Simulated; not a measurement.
# A workflow on CH5Ge (SMILES [CH3][GeH2])

Aim: a series of 88 runs (UB3LYP/def2-SVP, B3LYP/def2-SVP, UPBE/def2-TZVPP, PBE/def2-TZVPP, UB3LYP/def2-TZVPP, B3LYP/def2-TZVPP, UHF/def2-TZVPP, HF/def2-TZVPP, and more) of CH5Ge and its partners. 

The results are computed with an electronic-structure code.

## 1. Starting point

CH5Ge: 7 atoms, total charge 0, spin state doublet. As SMILES, `[CH3][GeH2]`. Geometry: relaxed at PBE0-D4/def2-TZVP. The run starts from this shape.

Bond lengths: C1–Ge2 1.960 Å, C1–H3 1.090 Å, C1–H4 1.090 Å, C1–H5 1.093 Å, Ge2–H6 1.546 Å, Ge2–H7 1.546 Å. Angles: C1–Ge2–H6 111.3°, C1–Ge2–H7 111.3°, Ge2–C1–H3 110.3°, Ge2–C1–H4 110.3°, Ge2–C1–H5 109.7°, H6–Ge2–H7 109.5°, H3–C1–H4 109.0°, H3–C1–H5 108.8°, H4–C1–H5 108.8°.

## 2. A structure relaxation at UB3LYP/def2-SVP (paw set gaussian, start density atoms) (run 1)

Contents of run.yaml:

```yaml
crystal:
  periodic: [false, false, false]
  atoms:
    - {symbol: C, position_ang: [-0.247600, -0.809300, -0.206400]}
    - {symbol: Ge, position_ang: [0.396000, 0.824800, 0.663000]}
    - {symbol: H, position_ang: [-1.153200, -1.166400, 0.283800]}
    - {symbol: H, position_ang: [0.513100, -1.588100, -0.157000]}
    - {symbol: H, position_ang: [-0.473200, -0.603400, -1.255600]}
    - {symbol: H, position_ang: [-0.673100, 1.940800, 0.621200]}
    - {symbol: H, position_ang: [1.699200, 1.333700, 0.005300]}
basis:
  gaussian:
    orbitals: def2-SVP
magnetization:
  spin_polarized: true
  initial_magnetization: 1
hamiltonian:
  xc: {name: B3LYP}
relax: {}
```

The run is started by

```console
$ dft run run.yaml --threads 1 --pin off --max-ram 3480MiB --events-out events.jsonl --progress --plain --runs-dir runs
```

What it wrote:

```text
Warning: RAYON_NUM_THREADS=1 ignored (pool sized by the plan → 1); use --threads N
The last accepted step is kept in runs//last_step.txt (removed where the run ends without a failure and the disk answers)
[... 40 lines left out ...]
Total energy: -57629.00092738 eV, -2117.8267217415 hartree
[... 7 lines left out ...]
Dipole moment:    -0.054788    -0.145776    -0.067231 e Å
```

Run time: 17 s. Hardware: 1 thread of Intel Xeon Platinum 8259CL at 2.50GHz (Skylake/Cascade Lake), shared host; peak memory 0.19 GiB.

Step by step:

```
step  energy from the first frame kept (eV)  largest force (eV/Å)
   1                                 0.0000                0.3404
   2                                -0.0082                0.0925
   3                                -0.0090                0.0127
   4                                -0.0090                0.0041
```

After the run. Bond lengths: C1–Ge2 1.979 Å, C1–H3 1.100 Å, C1–H4 1.100 Å, C1–H5 1.103 Å, Ge2–H6 1.554 Å, Ge2–H7 1.554 Å. Angles: C1–Ge2–H6 110.8°, C1–Ge2–H7 110.8°, Ge2–C1–H3 110.4°, Ge2–C1–H4 110.4°, Ge2–C1–H5 109.5°, H6–Ge2–H7 109.0°, H3–C1–H4 108.9°, H3–C1–H5 108.8°, H4–C1–H5 108.8°.

## 3. The singlet cation: a structure relaxation at B3LYP/def2-SVP (paw set gaussian, start density atoms) (run 2)

Contents of input.yaml:

```yaml
crystal:
  periodic: [false, false, false]
  atoms:
    - {symbol: C, position_ang: [-0.247600, -0.809300, -0.206400]}
    - {symbol: Ge, position_ang: [0.396000, 0.824800, 0.663000]}
    - {symbol: H, position_ang: [-1.153200, -1.166400, 0.283800]}
    - {symbol: H, position_ang: [0.513100, -1.588100, -0.157000]}
    - {symbol: H, position_ang: [-0.473200, -0.603400, -1.255600]}
    - {symbol: H, position_ang: [-0.673100, 1.940800, 0.621200]}
    - {symbol: H, position_ang: [1.699200, 1.333700, 0.005300]}
basis:
  gaussian: {orbitals: def2-SVP}
total_charge: 1
hamiltonian: {xc: {name: B3LYP}}
relax: {}
```

The run is started by

```console
$ dft run input.yaml --threads 1 --pin off --max-ram 3480MiB --events-out events.jsonl --progress --plain --runs-dir runs
```

What it wrote:

```text
Warning: RAYON_NUM_THREADS=1 ignored (pool sized by the plan → 1); use --threads N
The last accepted step is kept in runs//last_step.txt (removed where the run ends without a failure and the disk answers)
[... 59 lines left out ...]
Total energy: -57621.64343211 eV, -2117.5563387773 hartree
[... 7 lines left out ...]
Dipole moment:    -0.013334    -0.025299    -0.025635 e Å
```

Run time: 18 s. Hardware: 1 thread of Intel Xeon Platinum 8259CL at 2.50GHz (Skylake/Cascade Lake), shared host; peak memory 0.15 GiB.

Steps, from the record of the run:

```
step  energy from the first frame kept (eV)  largest force (eV/Å)
   1                                 0.0000                3.4232
   2                                -0.6343                1.4034
   3                                -0.7732                0.4720
   4                                -0.7977                0.3204
   5                                -0.8084                0.0897
   6                                -0.8085                0.0119
   7                                -0.8085                0.0008
```

After the run. Bond lengths: C1–Ge2 1.913 Å, C1–H3 1.100 Å, C1–H4 1.100 Å, C1–H5 1.110 Å, Ge2–H6 1.534 Å, Ge2–H7 1.534 Å. Angles: C1–Ge2–H6 121.5°, C1–Ge2–H7 121.5°, Ge2–C1–H3 110.8°, Ge2–C1–H4 110.8°, Ge2–C1–H5 106.3°, H6–Ge2–H7 116.9°, H3–C1–H4 112.1°, H3–C1–H5 108.2°, H4–C1–H5 108.3°.

Runs 3 to 60 aren't shown in full; the table further down has their settings and results.

## 4. CH3: a single-point energy at U-r2SCAN/def2-TZVPP (paw set gaussian, start density atoms) (run 61)

Contents of input.yaml:

```yaml
crystal:
  periodic: [false, false, false]
  atoms:
    - {symbol: C, position_ang: [-0.340155, -1.041624, -0.333706]}
    - {symbol: H, position_ang: [-1.173084, -1.092047, 0.368956]}
    - {symbol: H, position_ang: [0.601222, -1.541075, -0.100455]}
    - {symbol: H, position_ang: [-0.448883, -0.492453, -1.269995]}
basis:
  gaussian:
    orbitals: def2-TZVPP
magnetization:
  spin_polarized: true
  initial_magnetization: 1
hamiltonian:
  xc: {name: r2SCAN}
```

The run is started by

```console
$ dft run input.yaml --threads 1 --pin off --max-ram 3480MiB --events-out events.jsonl --progress --plain --runs-dir runs
```

What it wrote:

```text
Warning: RAYON_NUM_THREADS=1 ignored (pool sized by the plan → 1); use --threads N
Functional definition: r2SCAN
  name "r2SCAN"
  parameter k0 = 0.174
  parameter k1 = 0.065
  parameter a1 = 4.9479
  exchange = r2scan_x(k0 = k0, k1 = k1, a1 = a1)
  correlation = r2scan_c
357 factors; their error is unknown
mean field evaluation 1: about -1080.4929 eV, gradient 2.6e1 eV
mean field evaluation 2: about -1079.7866 eV, gradient 2.8e1 eV
mean field evaluation 4: about -1083.8038 eV, gradient 1.4e-1 eV
mean field evaluation 8: about -1083.7947 eV, gradient 2.4e-2 eV
mean field -1083.79465442 eV, -39.8287189277 hartree, gradient 5.2e-5 eV, S^2 0.756693; 0 other end points of the search recorded, 0 dependent functions left out
reference -1083.79466357 eV, -39.8287192637 hartree; 5, 4 occupied and 68, 69 virtual orbitals, 357 factors
Total energy: -1083.79466357 eV, -39.8287192637 hartree
```

It took 1.6 s on 1 thread of Intel Xeon Platinum 8259CL at 2.50GHz (Skylake/Cascade Lake), shared host; peak memory 0.12 GiB.

Runs 62 to 87 aren't shown in full; the table further down has their settings and results.

## 5. CH3: a single-point energy at UB2PLYP/def2-TZVPP (paw set gaussian, start density atoms) (run 88)

input.yaml, as its differences from that of step 4:

```diff
@@ -8,8 +8,5 @@
 basis:
-  gaussian:
-    orbitals: def2-TZVPP
-magnetization:
-  spin_polarized: true
-  initial_magnetization: 1
-hamiltonian:
-  xc: {name: r2SCAN}
+  gaussian: {orbitals: def2-TZVPP}
+magnetization: {spin_polarized: true, initial_magnetization: 1}
+hamiltonian: {xc: {name: B2PLYP}}
+correlation: {frozen_orbitals: {C: 1, H: 0}}
```

The run is started by

```console
$ dft run input.yaml --threads 1 --pin off --max-ram 3480MiB --events-out events.jsonl --progress --plain --runs-dir runs
```

What it wrote (excerpt; [...] marks lines left out):

```text
Warning: RAYON_NUM_THREADS=1 ignored (pool sized by the plan → 1); use --threads N
Functional definition: B2PLYP
  name "B2PLYP"
[...]
412 factors; integrals over basis functions are off by at most 1.0e-3 eV
[...]
mean field -1081.92648592 eV, -39.7600650016 hartree, gradient 3.7e-6 eV, S^2 0.756008; 0 other end points of the search recorded, 0 dependent functions left out
1 core orbitals not correlated: weight in the atoms' cores, before any rotation towards them, 1.000 or more for the frozen orbitals, at most 0.000 for the correlated occupied ones
reference -1081.92659664 eV, -39.7600690702 hartree; 4, 3 occupied and 68, 69 virtual orbitals, 412 factors
second order -5.16653839 eV of doubles, -0.00000000 eV of singles
Total energy: -1083.32156200 eV, -39.8113331019 hartree
```

Run time: 1.1 s. Hardware: 1 thread of Intel Xeon Platinum 8259CL at 2.50GHz (Skylake/Cascade Lake), shared host; peak memory 0.11 GiB.

(Part 1 of 2 ends here.)
